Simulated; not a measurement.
# AlClFH2N: molecular dynamics

Aim: follow the molecule's vibrations and see whether its bonds hold. The start is relaxed first. Runs: 150 steps of 0.5 fs at constant energy, with velocities drawn for 1500 K; 150 steps of 0.5 fs under a Langevin thermostat at 500 K.

Method: RKS B3LYP-D4/def2-SVP.

**1. The system as given**

Bond lengths: Al1–N2 1.920 Å, N2–H3 1.060 Å, N2–H4 1.060 Å, Al1–Cl5 2.230 Å, Al1–F6 1.690 Å. Angles: Al1–N2–H3 120.0°, Al1–N2–H4 120.0°, H3–N2–H4 120.0°, N2–Al1–Cl5 120.0°, N2–Al1–F6 120.0°, Cl5–Al1–F6 120.0°.

Coordinates:

```xyz
6

Al    0.0000    0.0000    0.0000
N     0.0000    0.0000    1.9200
H    -0.8770   -0.2713    2.4500
H     0.8770    0.2713    2.4500
Cl    1.9312    0.0000   -1.1150
F    -1.4635    0.0000   -0.8450
```

**2. Relaxing the start**

File input.yaml:

```yaml
crystal:
  periodic: [false, false, false]
  atoms:
    - { symbol: Al, position_ang: [0.0, 0.0, 0.0] }
    - { symbol: "N", position_ang: [0.0, 0.0, 1.92] }
    - { symbol: H, position_ang: [-0.877, -0.2713, 2.45] }
    - { symbol: H, position_ang: [0.877, 0.2713, 2.45] }
    - { symbol: Cl, position_ang: [1.9312, 0.0, -1.115] }
    - { symbol: F, position_ang: [-1.4635, 0.0, -0.845] }
basis:
  gaussian: { orbitals: def2-SVP }
hamiltonian:
  xc: b3lyp
  dispersion: d4
relax:
  f_tol: 0.02
  max_steps: 40
output:
  orbitals: {}
```

Run with:

```bash
> dft run input.yaml --threads 1 --pin off --max-ram 2048MiB --backend cpu --events-out ev --progress --plain --runs-dir out
```

Output, shortened:

```text
Warning: RAYON_NUM_THREADS=1 ignored (pool sized by the plan → 1); use --threads N
[...]
Functional definition: B3LYP
[...]
748 factors; integrals over basis functions are off by at most 4.5e-4 eV
[...]
mean field -23355.04063820 eV, -858.2819128386 hartree, gradient 3.6e-5 eV, S^2 0.000000; 0 other end points of the search recorded, 0 dependent functions left out
[...]
reference -23355.04087316 eV, -858.2819214735 hartree; 24, 24 occupied and 50, 50 virtual orbitals, 748 factors
relax step   1: F+E_penalty+E_count = -23355.21457738 eV  Δ(F+E_penalty+E_count) = +0.000e0 eV  max|allowed force component| = 2.049e0 eV/Å  Δτ_max = 0.0000 Å  (27 SCF iters, accepted)
[...]
relax step   7: F+E_penalty+E_count = -23355.82734266 eV  Δ(F+E_penalty+E_count) = -2.433e-4 eV  max|allowed force component| = 2.762e-2 eV/Å  Δτ_max = 0.0052 Å  (22 SCF iters, accepted)
[...]
relax step   8: F+E_penalty+E_count = -23355.82737155 eV  Δ(F+E_penalty+E_count) = -2.889e-5 eV  max|allowed force component| = 1.042e-3 eV/Å  Δτ_max = 0.0021 Å  (19 SCF iters, accepted)
748 factors; integrals over basis functions are off by at most 3.4e-4 eV
[...]
mean field -23355.64319855 eV, -858.3040565232 hartree, gradient 7.8e-5 eV, S^2 0.000000; 1 other end points of the search recorded, 0 dependent functions left out
[...]
reference -23355.64342464 eV, -858.3040648317 hartree; 24, 24 occupied and 50, 50 virtual orbitals, 748 factors
Total energy: -23355.82759764 eV, -858.3108330646 hartree
Atom 0 at     0.027418    -0.008052     0.059836 Å, force    -0.000101     0.000003    -0.000460 eV/Å
Atom 1 at     0.010588     0.001629     1.813147 Å, force    -0.000577     0.000016    -0.001042 eV/Å
Atom 2 at    -0.827598    -0.051117     2.383338 Å, force     0.000039    -0.000093     0.000673 eV/Å
Atom 3 at     0.837522     0.060853     2.398468 Å, force     0.000486     0.000077     0.000271 eV/Å
Atom 4 at     1.819818     0.106096    -1.013508 Å, force     0.000339    -0.000020     0.000357 eV/Å
Atom 5 at    -1.400049    -0.109409    -0.781281 Å, force    -0.000185     0.000016     0.000201 eV/Å
Dipole moment:     0.029875     0.005471     0.556611 e Å
```

It took 24 s on 1 thread of Arm Neoverse V1, shared host; peak memory 0.16 GiB.

The steps of the relaxation:

| step | energy from step 1 (eV) | largest force component (eV/Å) |
| --- | --- | --- |
| 1 | 0.0000 | 2.0495 |
| 2 | -0.5070 | 1.3230 |
| 3 | -0.5844 | 0.7018 |
| 4 | -0.6072 | 0.3388 |
| 5 | -0.6113 | 0.1986 |
| 6 | -0.6125 | 0.0658 |
| 7 | -0.6128 | 0.0276 |
| 8 | -0.6128 | 0.0010 |

Step 1 is the start.

After: Bond lengths: Al1–N2 1.753 Å, N2–H3 1.015 Å, N2–H4 1.015 Å, Al1–Cl5 2.092 Å, Al1–F6 1.660 Å. Angles: Al1–N2–H3 124.7°, Al1–N2–H4 124.7°, H3–N2–H4 110.6°, N2–Al1–Cl5 121.4°, N2–Al1–F6 119.9°, Cl5–Al1–F6 118.7°.

**3. Run 1**

150 steps of 0.5 fs at constant energy, with velocities drawn for 1500 K, from the relaxed start. H is given a mass of 2.014 u.

File input.yaml:

```yaml
crystal:
  periodic: [false, false, false]
  atoms:
    - { symbol: Al, position_ang: [0.027418, -0.008052, 0.059836] }
    - { symbol: "N", position_ang: [0.010588, 0.001629, 1.813147] }
    - { symbol: H, position_ang: [-0.827598, -0.051117, 2.383338] }
    - { symbol: H, position_ang: [0.837522, 0.060853, 2.398468] }
    - { symbol: Cl, position_ang: [1.819818, 0.106096, -1.013508] }
    - { symbol: F, position_ang: [-1.400049, -0.109409, -0.781281] }
basis:
  gaussian: { orbitals: def2-SVP }
hamiltonian:
  xc: b3lyp
  dispersion: d4
md:
  timestep: 0.5
  n_steps: 150
  ensemble: nve
  temperature: 1500.0
  initial_velocities: maxwell_boltzmann
  seed: 802116
  masses: [{ species: H, mass: 2.014 }]
```

Run with:

```bash
> dft run input.yaml --threads 1 --pin off --max-ram 2048MiB --backend cpu --events-out ev --progress --plain --runs-dir out
```

Output, shortened:

```text
Warning: RAYON_NUM_THREADS=1 ignored (pool sized by the plan → 1); use --threads N
[...]
Functional definition: B3LYP
[...]
739 factors; integrals over basis functions are off by at most 4.7e-4 eV
[...]
mean field -23355.64319869 eV, -858.3040565283 hartree, gradient 4.9e-5 eV, S^2 0.000000; 0 other end points of the search recorded, 0 dependent functions left out
[...]
reference -23355.64342492 eV, -858.3040648422 hartree; 24, 24 occupied and 50, 50 virtual orbitals, 739 factors
md step     0: t =     0.00 fs  T =  1500.0 K  F+E_penalty+E_count = -23355.82737168 eV  E_kin = 0.775560 eV  conserved = -23355.05181169 eV  (25 SCF iters)
[...]
md step    19: t =     9.50 fs  T =   362.5 K  F+E_penalty+E_count = -23355.23627761 eV  E_kin = 0.187449 eV  conserved = -23355.04882910 eV  (23 SCF iters, 3 dispersion substeps)
[...]
md step    38: t =    19.00 fs  T =  1035.3 K  F+E_penalty+E_count = -23355.58634090 eV  E_kin = 0.535292 eV  conserved = -23355.05104859 eV  (28 SCF iters, 3 dispersion substeps)
[...]
md step    57: t =    28.50 fs  T =   733.8 K  F+E_penalty+E_count = -23355.42816827 eV  E_kin = 0.379382 eV  conserved = -23355.04878586 eV  (28 SCF iters, 3 dispersion substeps)
[...]
md step    74: t =    37.00 fs  T =   628.1 K  F+E_penalty+E_count = -23355.37466030 eV  E_kin = 0.324762 eV  conserved = -23355.04989827 eV  (29 SCF iters, 3 dispersion substeps)
md step    75: t =    37.50 fs  T =   697.7 K  F+E_penalty+E_count = -23355.41104804 eV  E_kin = 0.360735 eV  conserved = -23355.05031288 eV  (26 SCF iters, 3 dispersion substeps)
```

**4. More of the same log: dynamics from the start**

Output, continued, shortened:

```text
md step    76: t =    38.00 fs  T =   755.7 K  F+E_penalty+E_count = -23355.44144938 eV  E_kin = 0.390745 eV  conserved = -23355.05070446 eV  (30 SCF iters, 3 dispersion substeps)
[...]
md step    94: t =    47.00 fs  T =   304.6 K  F+E_penalty+E_count = -23355.20676823 eV  E_kin = 0.157467 eV  conserved = -23355.04930129 eV  (25 SCF iters, 3 dispersion substeps)
[...]
md step   112: t =    56.00 fs  T =   804.3 K  F+E_penalty+E_count = -23355.46664295 eV  E_kin = 0.415846 eV  conserved = -23355.05079701 eV  (27 SCF iters, 3 dispersion substeps)
[...]
md step   130: t =    65.00 fs  T =   953.6 K  F+E_penalty+E_count = -23355.54440220 eV  E_kin = 0.493070 eV  conserved = -23355.05133242 eV  (29 SCF iters, 3 dispersion substeps)
[...]
md step   149: t =    74.50 fs  T =   511.5 K  F+E_penalty+E_count = -23355.31340482 eV  E_kin = 0.264488 eV  conserved = -23355.04891668 eV  (23 SCF iters, 3 dispersion substeps)
[...]
md step   150: t =    75.00 fs  T =   536.4 K  F+E_penalty+E_count = -23355.32637175 eV  E_kin = 0.277331 eV  conserved = -23355.04904115 eV  (25 SCF iters, 3 dispersion substeps)
Total energy: -23355.32659796 eV, -858.2924216661 hartree
Atom 0 at     0.099926    -0.006388     0.122451 Å, force     0.979632     0.067056    -3.151220 eV/Å
Atom 1 at    -0.095688    -0.037123     1.746984 Å, force    -0.779384     0.662435     6.951608 eV/Å
Atom 2 at    -1.067488     0.035388     2.217181 Å, force     2.086428    -0.248785    -1.116431 eV/Å
Atom 3 at     0.627698     0.125695     2.518012 Å, force    -1.343321    -0.408379    -1.508485 eV/Å
Atom 4 at     1.771772     0.104955    -1.078134 Å, force     0.667816     0.035489    -0.122578 eV/Å
Atom 5 at    -1.287345    -0.097116    -0.695896 Å, force    -1.611170    -0.107814    -1.052893 eV/Å
Dipole moment:     0.053485     0.072790     0.653739 e Å
```

Wall time 5.9 min (1 thread of Arm Neoverse V1, shared host); peak memory 0.14 GiB.

**5. Frames and traces**

One step in 8; energies are changes from step 0:

| time (fs) | T (K) | potential energy change (meV/atom) | total energy change (meV/atom) |
| --- | --- | --- | --- |
| 0.0 | 1500 | 0.0 | 0.00 |
| 4.0 | 1019 | 41.7 | 0.28 |
| 8.0 | 506 | 86.1 | 0.45 |
| 12.0 | 656 | 72.9 | 0.22 |
| 16.0 | 672 | 71.9 | 0.50 |
| 20.0 | 926 | 49.7 | 0.28 |
| 24.0 | 835 | 57.7 | 0.33 |
| 28.0 | 754 | 64.7 | 0.48 |
| 32.0 | 777 | 62.6 | 0.23 |
| 36.0 | 500 | 86.6 | 0.42 |
| 40.0 | 744 | 65.5 | 0.29 |
| 44.0 | 813 | 59.3 | 0.13 |
| 48.0 | 190 | 113.3 | 0.47 |
| 52.0 | 500 | 86.3 | 0.13 |
| 56.0 | 804 | 60.1 | 0.17 |
| 60.0 | 752 | 64.8 | 0.39 |
| 64.0 | 928 | 49.5 | 0.17 |
| 68.0 | 711 | 68.5 | 0.44 |
| 72.0 | 796 | 60.9 | 0.23 |
| 75.0 | 536 | 83.5 | 0.46 |

time (fs), T (K) and a bar:
```
      0.0       1500 ##############################
      3.5        994 ##################
      6.5        843 ###############
     10.0        380 ####
     13.0        754 #############
     16.5        755 #############
     19.5        990 ##################
     23.0        730 ############
     26.0        984 ##################
     29.5        795 ##############
     32.5        702 ############
     36.0        500 #######
     39.0        799 ##############
     42.5        783 ##############
     45.5        595 #########
     49.0        190 
     52.0        500 #######
     55.5        683 ###########
     58.5        942 #################
     62.0        703 ############
     65.0        954 #################
     68.5        760 #############
     71.5        867 ################
     75.0        536 ########
```

**6. Frames from the trajectory**

Extended XYZ, with forces in eV/Å:

```xyz
6
time_fs=9.5 T=363 dE=0.5911
Al    0.108   -0.009    0.019   -3.023   -0.139    4.139
N    -0.026    0.018    1.867   -1.968   -0.181   -0.767
H    -1.006   -0.033    2.393    3.160    0.101   -1.342
H     0.818   -0.049    2.447   -0.750    0.048    0.144
Cl    1.748    0.104   -1.013    3.104    0.196   -1.810
F    -1.331   -0.107   -0.770   -0.523   -0.025   -0.364
6
time_fs=19.0 T=1035 dE=0.2410
Al    0.106   -0.013    0.092   -1.331   -0.058    0.571
N    -0.051    0.028    1.814   -1.169   -0.179    1.630
H    -0.927   -0.016    2.370    0.281    0.138   -1.081
H     0.617   -0.134    2.542    1.096    0.025    0.093
Cl    1.741    0.106   -1.050    1.833    0.101   -0.912
F    -1.286   -0.105   -0.774   -0.710   -0.028   -0.300
6
time_fs=28.0 T=754 dE=0.3885
Al    0.064   -0.019    0.176    1.185    0.080   -3.509
N    -0.074    0.027    1.841    3.156   -0.035    0.480
H    -0.958    0.026    2.172   -3.747   -0.007    1.858
H     0.612   -0.170    2.546    0.290    0.043    0.423
Cl    1.776    0.111   -1.105   -0.292   -0.065    0.703
F    -1.271   -0.104   -0.790   -0.592   -0.016    0.045
6
time_fs=37.5 T=698 dE=0.4163
Al    0.051   -0.023    0.174    1.448    0.154   -0.534
N    -0.099    0.022    1.960   -0.182   -0.145   -1.197
H    -1.125    0.062    2.178    1.580   -0.214    0.819
H     0.651   -0.176    2.660   -1.532    0.312   -0.497
Cl    1.809    0.114   -1.149   -0.927   -0.110    1.163
F    -1.282   -0.105   -0.805   -0.386    0.003    0.246
6
time_fs=47.0 T=305 dE=0.6206
Al    0.080   -0.022    0.148   -0.082    0.091    0.483
N    -0.125    0.016    1.978   -2.225   -0.148    1.289
H    -1.090    0.042    2.535    2.076    0.008   -2.390
H     0.453   -0.132    2.821    0.611    0.107   -1.171
Cl    1.821    0.115   -1.165   -0.868   -0.102    1.143
F    -1.307   -0.105   -0.808    0.488    0.044    0.646
6
time_fs=56.0 T=804 dE=0.3607
Al    0.106   -0.019    0.139   -1.039    0.069    0.754
N    -0.167    0.003    1.973    1.781   -0.061   -3.338
H    -1.021    0.040    2.441   -2.204    0.077    0.491
H     0.521   -0.070    2.683    1.214   -0.052    0.595
Cl    1.812    0.113   -1.154   -0.482   -0.075    0.881
F    -1.314   -0.103   -0.785    0.729    0.042    0.617
6
time_fs=65.5 T=914 dE=0.3036
Al    0.107   -0.013    0.146   -0.306    0.018   -0.716
N    -0.162   -0.016    1.880    3.269   -0.118   -1.713
H    -1.076    0.039    2.215   -1.465    0.105    1.442
H     0.695    0.011    2.446   -1.169    0.045    0.599
Cl    1.792    0.109   -1.123   -0.046   -0.033    0.549
F    -1.293   -0.100   -0.737   -0.283   -0.019   -0.161
6
time_fs=75.0 T=536 dE=0.5010
Al    0.100   -0.006    0.122    0.980    0.067   -3.151
N    -0.096   -0.037    1.747   -0.779    0.662    6.952
H    -1.067    0.035    2.217    2.086   -0.249   -1.116
H     0.628    0.126    2.518   -1.343   -0.408   -1.508
Cl    1.772    0.105   -1.078    0.668    0.035   -0.123
F    -1.287   -0.097   -0.696   -1.611   -0.108   -1.053
```

On run 1: The temperature starts at 1500 K and averages 680 K in the second half, where it ranges from 175 to 999 K; a mean near half the start is what vibrations about a minimum give, since they share energy equally between motion and strain. The total energy strays from its start by at most 0.54 meV/atom, 0.9 % of the mean kinetic energy, which is good for a step of 0.5 fs. The bonding pattern survives the run.

(Part 1 of 2 ends here.)
